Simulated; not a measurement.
# SrHfN2: the cell at several levels of theory, part 3 of 3

The system is an ordered 4-atom cell of SrHfN2 on the rocksalt lattice (R-3m), a generated structure that needn't be the ground state.

Plane waves. Earlier steps stand in the parts before.

## 4. PBEsol: cell and atoms

It starts from the cell of step 2.

input.yaml reads:

```yaml
crystal:
  lattice:
    - [1.6796463054, 0.9697442466, 5.9200990242]
    - [-1.6796463054, 0.9697442466, 5.9200990242]
    - [0.0, -1.9394884931, 5.9200990242]
  atoms:
    - { symbol: Sr, position: [1.0, 0.0, 0.0] }
    - { symbol: Hf, position: [0.5, 0.5, 0.5] }
    - { symbol: "N", position: [0.2329926157, 0.2329926157, 0.2329926157] }
    - { symbol: "N", position: [0.7670073843, 0.7670073843, 0.7670073843] }
kpoints:
  mp_grid: { grid: [8, 8, 8] }
hamiltonian:
  xc: pbesol
scf:
  occupations: { method: fermi_dirac, width: 0.02 }
relax:
  f_tol: 0.005
  cell: {}
```

Launch:

```
$ dft run input.yaml --threads 2 --pin off --max-ram 2211MiB --backend cpu --events-out ev --progress --plain --runs-dir out
```

The log of the run:

```text
Warning: RAYON_NUM_THREADS=2 ignored (pool sized by the plan → 2); use --threads N
basis.fft_grid_basis auto: the FFT boxes are laid along the combinations [[1, 0, -1], [0, 1, -1], [0, 0, 1]] of the cell's own vectors, 3.359, 3.359 and 6.230 Å long. The dense box has 24×24×45 points. Along the cell's own vectors, as sized, it would have 45×45×45, 3.52 times as many. Of the 12 symmetry operations that the crystal satisfies within crystal.symmetry.tolerance (time reversal apart; of a slab, those that keep its plane) the dense box along the cell's own vectors carries 12, and the one as laid loses 8 of those. basis.fft_grid_basis: typed keeps the cell's own vectors: state it where this run's energies or levels are differenced outside the engine with another run's, or held beside a run that keeps those vectors.
Engine: dft, aarch64-unknown-linux-gnu
Pseudopotentials: kind: paw
Pseudopotential: Sr, paw, valence charge 10, recommended cutoff 420 eV (normal), Sr.paw
Pseudopotential: Hf, paw, valence charge 26, recommended cutoff 420 eV (normal), Hf.paw
Pseudopotential: N, paw, valence charge 5, recommended cutoff 420 eV (normal), N.paw
Functional definition: PBEsol
  exchange = pbesol_x
  correlation = pbesol_c
Crystal: 4 atoms, lattice volume = 57.857 Å³
Basis set: ecut = 420 eV, 1135 PW (Γ), FFT grids on a1−a3, a2−a3, a3, exchange–correlation on 48×48×90 points (8 copies of the dense FFT grid, shifted against one another)
Bands: 28, of which v1, the nominal top of the filled ones, is band 23 counted from 1 (22 counted from 0)
Symmetry: 12 space group operations
Space group: R-3m (ITA 166), of the structure as read, at distance tolerance 3.9e-5 Å
k-points: 65 of 512
Non-local potential: Sr, projectors of the file, l = 0: 3, l = 1: 2, l = 2: 2
Non-local potential: Hf, projectors of the file, l = 0: 3, l = 1: 2, l = 2: 2, l = 3: 3
Non-local potential: N, projectors of the file, l = 0: 2, l = 1: 2, l = 2: 1
PAW form: soft (Blöchl's): semilocal exchange-correlation on the pseudo side does not see the compensation charge
PAW frozen core: Sr, regenerated for the run's functional, and the local potential with it (the file was generated under x = pbe(κ = 0.804, μ = 0.2195149727645171), c = pbe(β = 0.06672455060314922))
PAW frozen core: Hf, regenerated for the run's functional, and the local potential with it (the file was generated under x = pbe(κ = 0.804, μ = 0.2195149727645171), c = pbe(β = 0.06672455060314922))
PAW frozen core: N, regenerated for the run's functional, and the local potential with it (the file was generated under x = pbe(κ = 0.804, μ = 0.2195149727645171), c = pbe(β = 0.06672455060314922))
PAW one-centre angular grid: Sr, 110 points (default); XC on 64 Gauss nodes
PAW one-centre angular grid: Hf, 590 points (default); XC on 64 Gauss nodes
PAW one-centre angular grid: N, 110 points (default); XC on 64 Gauss nodes
Initial density: superposition of atomic densities (neutral atoms: chi_scale 0, normalization atom), corrected by the library's trained network
Initial wavefunctions: pseudopotential atomic-orbital guess
Functional: x = pbesol(κ = 0.804, μ = 0.12345679012345678), c = pbesol(β = 0.046)
SCF iter   1: F=—  HF=-19853.150702 eV  |F-HF|=—  |Δ(HF+E_count)|=         —  Δρ=1.36e-2  dr2=1.30e-1  ethr=1.77e-3  ⟨swp⟩=7.9  Hψ=8984  notcnv=0
preconditioner: auto → Resta (q_TF=auto, 2.626 Å⁻¹)  ε∞=4.8  [insulator: Δε(μ)=0.074 eV  Ē_g=16.283 eV  σ=0.020 eV  W_gap=0.51  n_scr=22 (ndim 8)  ℏωp=31.6 eV  f_vac=0.000  D(μ)=0.26/eV (n_scr^D=0)  ε∞_Penn≈4.8]
SCF iter   2: F=—  HF=-19853.125506 eV  |F-HF|=—  |Δ(HF+E_count)|=   2.52e-2  Δρ=3.29e-3  dr2=6.95e-3  ethr=2.83e-4  ⟨swp⟩=2.2  Hψ=3307  notcnv=0  defer=60
SCF iter   3: F=—  HF=-19853.124272 eV  |F-HF|=—  |Δ(HF+E_count)|=   1.23e-3  Δρ=1.20e-3  dr2=1.25e-3  ethr=1.51e-5  ⟨swp⟩=2.0  Hψ=2999  notcnv=0  defer=61
SCF iter   4: F=—  HF=-19853.124124 eV  |F-HF|=—  |Δ(HF+E_count)|=   1.48e-4  Δρ=3.84e-4  dr2=7.98e-5  ethr=2.71e-6  ⟨swp⟩=2.0  Hψ=2598  notcnv=0  defer=61
SCF iter   5: F=—  HF=-19853.124060 eV  |F-HF|=—  |Δ(HF+E_count)|=   6.46e-5  Δρ=1.78e-4  dr2=1.61e-5  ethr=1.73e-7  ⟨swp⟩=2.0  Hψ=3261  notcnv=0  defer=61
SCF iter   6: F=—  HF=-19853.124067 eV  |F-HF|=—  |Δ(HF+E_count)|=   6.80e-6  Δρ=6.38e-5  dr2=7.26e-6  ethr=3.50e-8  ⟨swp⟩=2.0  Hψ=2645  notcnv=0  defer=61
SCF iter   7: F=—  HF=-19853.124065 eV  |F-HF|=—  |Δ(HF+E_count)|=   1.62e-6  Δρ=1.66e-5  dr2=3.71e-7  ethr=1.58e-8  ⟨swp⟩=2.0  Hψ=2135  notcnv=0  defer=61
SCF iter   8: F=-19853.124065 eV  HF=-19853.124065 eV  |F-HF|=3.27e-9  |Δ(HF+E_count)|=   2.06e-8  Δρ=3.12e-6  dr2=8.74e-9  ethr=2.17e-10  ⟨swp⟩=5.0  Hψ=7240  notcnv=0
SCF 1 converged in 8 iterations: F = -19853.124065 eV  dr2 = 8.74e-9
relax step   1: F+E_penalty+E_count = -19853.12406498 eV  Δ(F+E_penalty+E_count) = +0.000e0 eV  max|allowed force component| = 1.188e-1 eV/Å  Δτ_max = 0.0000 Å  P = -5.390 GPa  Ω = 57.857 Å³  (8 SCF iters, dr2 threshold 1.00e-7 eV, accepted)
Crystal: 4 atoms, lattice volume = 53.726 Å³
Basis set: ecut = 420 eV, 1063 PW (Γ), FFT grids on a1−a3, a2−a3, a3, exchange–correlation on 48×48×90 points (8 copies of the dense FFT grid, shifted against one another)
Initial density: handed on by an earlier stage of this run
Initial wavefunctions: those handed on with the density
iter 1 solved again at ethr=8.76e-5 eV; its pass at ethr=3.10e-3 eV (dr2=4.03e-2 eV) is discarded
SCF iter   1: F=—  HF=-19853.111376 eV  |F-HF|=—  |Δ(HF+E_count)|=         —  Δρ=7.77e-3  dr2=4.10e-2  ethr=8.76e-5  ⟨swp⟩=1.7  Hψ=10622  notcnv=0
preconditioner: auto → Resta (q_TF=auto, 2.659 Å⁻¹)  ε∞=4.7  [insulator: Δε(μ)=0.159 eV  Ē_g=17.472 eV  σ=0.020 eV  W_gap=0.96  n_scr=22 (ndim 8)  ℏωp=33.6 eV  f_vac=0.000  D(μ)=0.02/eV (n_scr^D=0)  ε∞_Penn≈4.7]
SCF iter   2: F=—  HF=-19853.103530 eV  |F-HF|=—  |Δ(HF+E_count)|=   7.85e-3  Δρ=2.45e-3  dr2=4.05e-3  ethr=8.76e-5  ⟨swp⟩=2.3  Hψ=3142  notcnv=0
SCF iter   3: F=—  HF=-19853.102969 eV  |F-HF|=—  |Δ(HF+E_count)|=   5.61e-4  Δρ=1.30e-3  dr2=1.14e-3  ethr=8.81e-6  ⟨swp⟩=3.0  Hψ=2907  notcnv=0
SCF iter   4: F=—  HF=-19853.102953 eV  |F-HF|=—  |Δ(HF+E_count)|=   1.62e-5  Δρ=5.96e-4  dr2=2.25e-4  ethr=2.47e-6  ⟨swp⟩=2.0  Hψ=3008  notcnv=0
SCF iter   5: F=—  HF=-19853.102848 eV  |F-HF|=—  |Δ(HF+E_count)|=   1.05e-4  Δρ=1.91e-4  dr2=2.00e-5  ethr=4.90e-7  ⟨swp⟩=2.1  Hψ=3126  notcnv=0
SCF iter   6: F=—  HF=-19853.102851 eV  |F-HF|=—  |Δ(HF+E_count)|=   2.69e-6  Δρ=5.64e-5  dr2=1.77e-6  ethr=4.36e-8  ⟨swp⟩=2.4  Hψ=3014  notcnv=0
SCF iter   7: F=-19853.102851 eV  HF=-19853.102851 eV  |F-HF|=2.46e-9  |Δ(HF+E_count)|=   4.81e-7  Δρ=8.06e-6  dr2=3.46e-8  ethr=8.70e-10  ⟨swp⟩=5.0  Hψ=7444  notcnv=0
SCF 2 converged in 7 iterations: F = -19853.102851 eV  dr2 = 3.46e-8
relax step   2: F+E_penalty+E_count = -19853.10285142 eV  Δ(F+E_penalty+E_count) = +2.121e-2 eV  max|allowed force component| = 4.398e-1 eV/Å  Δτ_max = 0.0352 Å  P = +7.060 GPa  Ω = 53.726 Å³  energy of the carried Pulay correction = +9.754e-3 eV  (7 SCF iters, dr2 threshold 4.00e-7 eV, rejected (line search))
Crystal: 4 atoms, lattice volume = 56.095 Å³
Basis set: ecut = 420 eV, 1093 PW (Γ), FFT grids on a1−a3, a2−a3, a3, exchange–correlation on 48×48×90 points (8 copies of the dense FFT grid, shifted against one another)
iter 1 solved again at ethr=3.99e-5 eV; its pass at ethr=3.10e-3 eV (dr2=1.84e-2 eV) is discarded
SCF iter   1: F=—  HF=-19853.163775 eV  |F-HF|=—  |Δ(HF+E_count)|=         —  Δρ=4.51e-3  dr2=1.86e-2  ethr=3.99e-5  ⟨swp⟩=1.8  Hψ=10593  notcnv=0
preconditioner: auto → Resta (q_TF=auto, 2.640 Å⁻¹)  ε∞=4.8  [insulator: Δε(μ)=0.147 eV  Ē_g=16.419 eV  σ=0.020 eV  W_gap=0.95  n_scr=22 (ndim 8)  ℏωp=32.1 eV  f_vac=0.000  D(μ)=0.02/eV (n_scr^D=0)  ε∞_Penn≈4.8]
SCF iter   2: F=—  HF=-19853.160323 eV  |F-HF|=—  |Δ(HF+E_count)|=   3.45e-3  Δρ=1.53e-3  dr2=2.36e-3  ethr=3.99e-5  ⟨swp⟩=2.3  Hψ=3094  notcnv=0
SCF iter   3: F=—  HF=-19853.159982 eV  |F-HF|=—  |Δ(HF+E_count)|=   3.41e-4  Δρ=8.29e-4  dr2=5.38e-4  ethr=5.12e-6  ⟨swp⟩=2.8  Hψ=2815  notcnv=0
SCF iter   4: F=—  HF=-19853.159934 eV  |F-HF|=—  |Δ(HF+E_count)|=   4.85e-5  Δρ=2.94e-4  dr2=5.32e-5  ethr=1.17e-6  ⟨swp⟩=2.9  Hψ=3236  notcnv=0
SCF iter   5: F=—  HF=-19853.159931 eV  |F-HF|=—  |Δ(HF+E_count)|=   2.26e-6  Δρ=1.24e-4  dr2=7.85e-6  ethr=1.16e-7  ⟨swp⟩=2.0  Hψ=3168  notcnv=0
SCF iter   6: F=—  HF=-19853.159933 eV  |F-HF|=—  |Δ(HF+E_count)|=   1.74e-6  Δρ=2.91e-5  dr2=4.14e-7  ethr=1.71e-8  ⟨swp⟩=2.7  Hψ=3420  notcnv=0
SCF iter   7: F=—  HF=-19853.159930 eV  |F-HF|=—  |Δ(HF+E_count)|=   3.11e-6  Δρ=7.20e-6  dr2=2.76e-8  ethr=9.00e-10  ⟨swp⟩=2.0  Hψ=3188  notcnv=0
SCF iter   8: F=—  HF=-19853.159930 eV  |F-HF|=—  |Δ(HF+E_count)|=   1.83e-9  Δρ=1.45e-6  dr2=1.10e-9  ethr=6.00e-11  ⟨swp⟩=2.0  Hψ=3311  notcnv=0
SCF iter   9: F=—  HF=-19853.159930 eV  |F-HF|=—  |Δ(HF+E_count)|=  4.15e-10  Δρ=3.57e-7  dr2=8.34e-11  ethr=2.39e-12  ⟨swp⟩=2.0  Hψ=3294  notcnv=0
SCF iter  10: F=-19853.159930 eV  HF=-19853.159930 eV  |F-HF|=3.64e-12  |Δ(HF+E_count)|=  3.64e-12  Δρ=5.90e-8  dr2=1.86e-12  ethr=1.00e-12  ⟨swp⟩=5.0  Hψ=6979  notcnv=0
SCF 3 converged in 10 iterations: F = -19853.159930 eV  dr2 = 1.86e-12
relax step   3: F+E_penalty+E_count = -19853.15992991 eV  Δ(F+E_penalty+E_count) = -3.586e-2 eV  max|allowed force component| = 1.315e-2 eV/Å  Δτ_max = 0.0022 Å  P = -0.375 GPa  Ω = 56.095 Å³  energy of the carried Pulay correction = +4.073e-3 eV  (10 SCF iters, accepted)
[... 9 lines left out ...]
relax step   4: F+E_penalty+E_count = -19853.15910513 eV  Δ(F+E_penalty+E_count) = +8.248e-4 eV  max|allowed force component| = 4.685e-2 eV/Å  Δτ_max = 0.0021 Å  P = +0.227 GPa  Ω = 55.942 Å³  energy of the carried Pulay correction = +4.435e-3 eV  (5 SCF iters, dr2 threshold 4.00e-7 eV, rejected (line search))
[... 12 lines left out ...]
relax step   5: F+E_penalty+E_count = -19853.16059366 eV  Δ(F+E_penalty+E_count) = -6.637e-4 eV  max|allowed force component| = 6.859e-4 eV/Å  Δτ_max = 0.0000 Å  P = -0.008 GPa  Ω = 55.984 Å³  energy of the carried Pulay correction = +4.334e-3 eV  (8 SCF iters, accepted)
[... 12 lines left out ...]
relax step   6: F+E_penalty+E_count = -19853.15684519 eV  Δ(F+E_penalty+E_count) = +3.748e-3 eV  max|allowed force component| = 1.283e-4 eV/Å  Δτ_max = 0.0000 Å  P = -0.098 GPa  Ω = 55.984 Å³  stress off target by 1.02e-1 GPa  SCF on the basis re-selected at this cell (its energy is not comparable with the rows above)  (7 SCF iters)
[... 9 lines left out ...]
relax step   7: F+E_penalty+E_count = -19853.15693305 eV  Δ(F+E_penalty+E_count) = -8.786e-5 eV  max|allowed force component| = 6.030e-5 eV/Å  Δτ_max = 0.0002 Å  P = -0.002 GPa  Ω = 55.952 Å³  energy of the carried Pulay correction = +7.782e-5 eV  (4 SCF iters, dr2 threshold 2.62e-8 eV, accepted)
iter 1 solved again at ethr=2.20e-6 eV; its pass at ethr=3.10e-3 eV (dr2=1.01e-3 eV) is discarded
SCF iter   1: F=—  HF=-19853.156828 eV  |F-HF|=—  |Δ(HF+E_count)|=         —  Δρ=8.54e-6  dr2=2.91e-8  ethr=2.20e-6  ⟨swp⟩=3.0  Hψ=13657  notcnv=0
eigensolver tolerance schedule: the retry pair's looser diagonalisation over-reported the residual by 34783.51 of it (diagonalisation noise at an unbounded share of the residual, at the tolerance the schedule requests for it); recorded, not acted on — ethr = c·dr2/N_el stays at c = 1.0e-1
preconditioner: auto → Resta (q_TF=auto, 2.641 Å⁻¹)  ε∞=4.8  [insulator: Δε(μ)=0.165 eV  Ē_g=16.404 eV  σ=0.020 eV  W_gap=0.97  n_scr=22 (ndim 8)  ℏωp=32.2 eV  f_vac=0.000  D(μ)=0.02/eV (n_scr^D=0)  ε∞_Penn≈4.8]
SCF iter   2: F=—  HF=-19853.156835 eV  |F-HF|=—  |Δ(HF+E_count)|=   6.80e-6  Δρ=5.58e-6  dr2=1.62e-8  ethr=6.33e-11  ⟨swp⟩=4.0  Hψ=5618  notcnv=0
SCF iter   3: F=—  HF=-19853.156835 eV  |F-HF|=—  |Δ(HF+E_count)|=   3.86e-9  Δρ=2.73e-6  dr2=2.96e-9  ethr=3.53e-11  ⟨swp⟩=2.0  Hψ=2718  notcnv=0
SCF iter   4: F=—  HF=-19853.156835 eV  |F-HF|=—  |Δ(HF+E_count)|=  8.00e-11  Δρ=7.02e-7  dr2=2.72e-10  ethr=6.44e-12  ⟨swp⟩=2.0  Hψ=2733  notcnv=0
SCF iter   5: F=—  HF=-19853.156835 eV  |F-HF|=—  |Δ(HF+E_count)|=  2.91e-11  Δρ=3.50e-7  dr2=5.60e-11  ethr=1.00e-12  ⟨swp⟩=2.1  Hψ=2522  notcnv=0
SCF iter   6: F=—  HF=-19853.156835 eV  |F-HF|=—  |Δ(HF+E_count)|=  3.64e-12  Δρ=3.38e-7  dr2=4.54e-11  ethr=1.00e-12  ⟨swp⟩=5.0  Hψ=7390  notcnv=0
SCF iter   7: F=-19853.156835 eV  HF=-19853.156835 eV  |F-HF|=3.64e-12  |Δ(HF+E_count)|=  1.09e-11  Δρ=6.13e-8  dr2=1.62e-12  ethr=1.00e-12  ⟨swp⟩=4.9  Hψ=6618  notcnv=0
SCF 8 converged in 7 iterations: F = -19853.156835 eV  dr2 = 1.62e-12
relax step   8: F+E_penalty+E_count = -19853.15683499 eV  Δ(F+E_penalty+E_count) = +9.806e-5 eV  max|allowed force component| = 5.000e-5 eV/Å  Δτ_max = 0.0000 Å  P = -0.003 GPa  Ω = 55.952 Å³  stress off target by 3.07e-3 GPa  SCF on the basis re-selected at this cell (its energy is not comparable with the rows above)  (7 SCF iters)
basis re-selected at this cell: Δ(F+E_penalty+E_count) = +9.806e-5 eV, ΔP = -0.001 GPa vs the last step (what re-selecting the basis moved, of the pressure what is left beyond the Pulay correction that the steps carried, after the strain that the cell walked since its last selection, with what the two solves' SCF thresholds leave and, on support functions, any second-order correction that the steps lacked; it is no measure of the basis error at this ecutwfc). This SCF's stress stands 3.07e-3 GPa from its target on what of the cell is left free (relax.cell.stress_tol is 5.00e-2 GPa) and its largest allowed force component is 5.00e-5 eV/Å (relax.f_tol is 5.00e-3 eV/Å): within both
SCF converged after 7 iterations
Free energy (F): -19853.156835 eV
Harris-Foulkes:  -19853.156835 eV  (|F-HF|=3.64e-12)
Internal energy: -19853.156802 eV  (E = F + TS)
E sigma→0 (E₀):  -19853.156819 eV
Entropy (-TS):   -0.000033 eV (-0.008 meV/atom)
Fermi energy:    14.816673 eV
--- Per-component energies (eV) ---
  E_band       = -15.391335
  E_kinetic    = 930.406828
  E_local      = -7476.793704  (includes V_loc(G=0)·N_el)
  E_nonlocal   = -943.044201
  E_hartree    = 3357.682590
  E_xc         = -590.980728
  E_vxc        = -582.994728  (∫ρ·V_xc dr)
  E_paw        = -9695.589040  (= ΣΔE_a)
  E_vpaw       = 1341.669097  (= ΣTr[D̂ρ^β])
  E_aug_tail   = 0.000179  (compensation charges beyond the density's cutoff)
  E_ewald      = -5436.280364
  E_core_change = 1.441637  (= ΣΔE_core)
  E_smearing   = -0.000033  (= −TS)
  E_closure    = 0.000000  (closes the sum)
  Σ components = -19853.156835   (vs F -19853.156835, Δ=0.00e0)
--- Forces (eV/Å), atoms counted from 1 ---
  atom   1  Sr    -0.00000000     0.00000000    -0.00000000
  atom   2  Hf     0.00000000     0.00000000     0.00000000
  atom   3  N      0.00000000    -0.00000000    -0.00005000
  atom   4  N     -0.00000000     0.00000000     0.00005000
  max |Σ_I F_I| component: 6.78e-21 eV/Å
--- Stress (GPa, compression-positive) ---
       -0.002707       0.000000      -0.000000
        0.000000      -0.002707       0.000000
       -0.000000       0.000000      -0.003074
  P = ⅓ Tr σ = -0.0028 GPa (-0.028 kbar)
--- Relaxed structure (6 steps of the walk, 4 accepted, 2 SCFs on fresh bases) ---
  F+E_penalty+E_count = -19853.15683499 eV   max|allowed force component| = 5.000e-5 eV/Å   (the final SCF, on the basis selected at the relaxed cell)
  cell:  # Å, volume = 55.9522 Å³
    - [1.6601371728348862, 0.9584806436444246, 5.86055220824139]
    - [-1.6601371728348862, 0.9584806436444246, 5.86055220824139]
    - [2.5416305312008258e-34, -1.9169612872393522, 5.8605522082494845]
  atoms:
    - { symbol: Sr, position: [1.0, 5.551115123125783e-17, 0.0] }
    - { symbol: Hf, position: [0.5, 0.5, 0.5000000000000001] }
    - { symbol: N, position: [0.23312337919619713, 0.23312337919619713, 0.23312337919619713] }
    - { symbol: N, position: [0.7668766208038031, 0.7668766208038031, 0.7668766208038031] }
```

Wall time 22 s (2 threads of Arm Neoverse V2, shared host); peak memory 0.41 GiB.

Ionic steps:

| step | energy change (meV/atom) | largest force (eV/Å) | pressure (GPa) | volume (Å³/atom) |
| --- | --- | --- | --- | --- |
| 1 | 0.0 | 0.1188 | -5.39 | 14.464 |
| 2* | 5.3 | 0.4398 | 7.06 | 13.432 |
| 3 | -9.0 | 0.0131 | -0.37 | 14.024 |
| 4* | -8.8 | 0.0468 | 0.23 | 13.985 |
| 5 | -9.1 | 0.0007 | -0.01 | 13.996 |
| 6 | -8.2 | 0.0001 | -0.10 | 13.996 |
| 7 | -8.2 | 0.0001 | 0.00 | 13.988 |
| 8 | -8.2 | 0.0001 | 0.00 | 13.988 |

A star marks a trial step that the optimiser took back.

Step 6 solves the same cell on a plane-wave basis chosen anew, so the energy can jump there without a move.

The table lists every geometry solved, with passes on a fresh basis, whose energies don't compare exactly with the rows above.

|  | before | after | change |
| --- | --- | --- | --- |
| a (Å) | 3.359 | 3.320 | -1.16 % |
| c (Å) | 17.760 | 17.582 | -1.01 % |
| volume (Å³/atom) | 14.464 | 13.988 | -3.29 % |
| shortest distance (Å) | 2.269 | 2.245 | -1.07 % |
| space group | R-3m | R-3m | same |

## 5. All levels compared

The summary covers parts 1 to 3.

| level | a (Å) | c (Å) | volume (Å³/atom) | space group | SCF geometries |
| --- | --- | --- | --- | --- | --- |
| PBE | 3.359 | 17.760 | 14.464 | R-3m | 10 |
| r2SCAN | 3.341 | 17.711 | 14.269 | R-3m | 7 |
| PBEsol | 3.320 | 17.582 | 13.988 | R-3m | 8 |

The first relaxation changed the volume by -13.3 % from the start. PBEsol gives the smallest cell and PBE the largest; they differ by 3.4 % in volume, a mean of 1.1 % in length.
